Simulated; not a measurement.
**Exchange and kinetic functionals tested on atomic densities: Tl³⁺, Os³⁺, As²⁹⁺, Ge²⁺, Np⁸⁶⁺, Pr⁴⁸⁺**

An exercise on one series of results from a longer session: the logs are not shown, and one member is left open.

The numbers are computed with a radial shooting solver on a logarithmic mesh, Libxc functionals (non-relativistic Kohn-Sham, exchange-only B88, spin-polarised, spherical densities, point nucleus; open shells are filled with parallel spins first), except any that are marked as measured or tabulated.

### The atom as given

```
species : Tl³⁺ ([Xe] 4f14 5d10), Os³⁺ ([Xe] 4f14 5d5), As²⁹⁺ ([He] 2s2), Ge²⁺ ([Ar] 3d10 4s2), Np⁸⁶⁺ ([He] 2s2 2p3), Pr⁴⁸⁺ ([Ne] 3s1)
```

Set-up of the first run:

Input:

```text
Z 81
configuration [Xe] 4f14 5d10
relativity non-relativistic
functional b88,
spin polarised
nucleus point
```

Steps of the session up to this table: Tl³⁺, [Xe] 4f14 5d10.

One of the session's tables, all rows but one given; the rest of the session is left out.

It belongs to the step «Tl³⁺, [Xe] 4f14 5d10». Radial moments (bohr):

| level | <r> | outermost maximum (interpolated) | 90 % within | nodes |
| --- | --- | --- | --- | --- |
| 3d | 0.1643 | 0.135 | 0.254 | 0 |
| 4s | 0.4339 | 0.408 | 0.620 | 3 |
| 4p | 0.4370 | 0.407 | 0.632 | 2 |
| 4d | 0.4424 | 0.398 | 0.657 | 1 |
| 4f | 0.4573 | 0.353 | 0.725 | 0 |
| 5s | ? | ? | ? | ? |
| 5p | 1.049 | 0.943 | 1.52 | 3 |
| 5d | 1.329 | 1.10 | 2.01 | 2 |

Estimate the missing values for 5s.

**Answer.** <r>: 0.9738; outermost maximum (interpolated): 0.894; 90 % within: 1.39; nodes: 4. In the column «<r>» it lies between 4f (0.4573) and 5p (1.049).

Time and hardware: 6 timed runs behind this needed 0.05 to 0.2 s of wall time each (median 0.11 s), on one thread (processor not recorded).
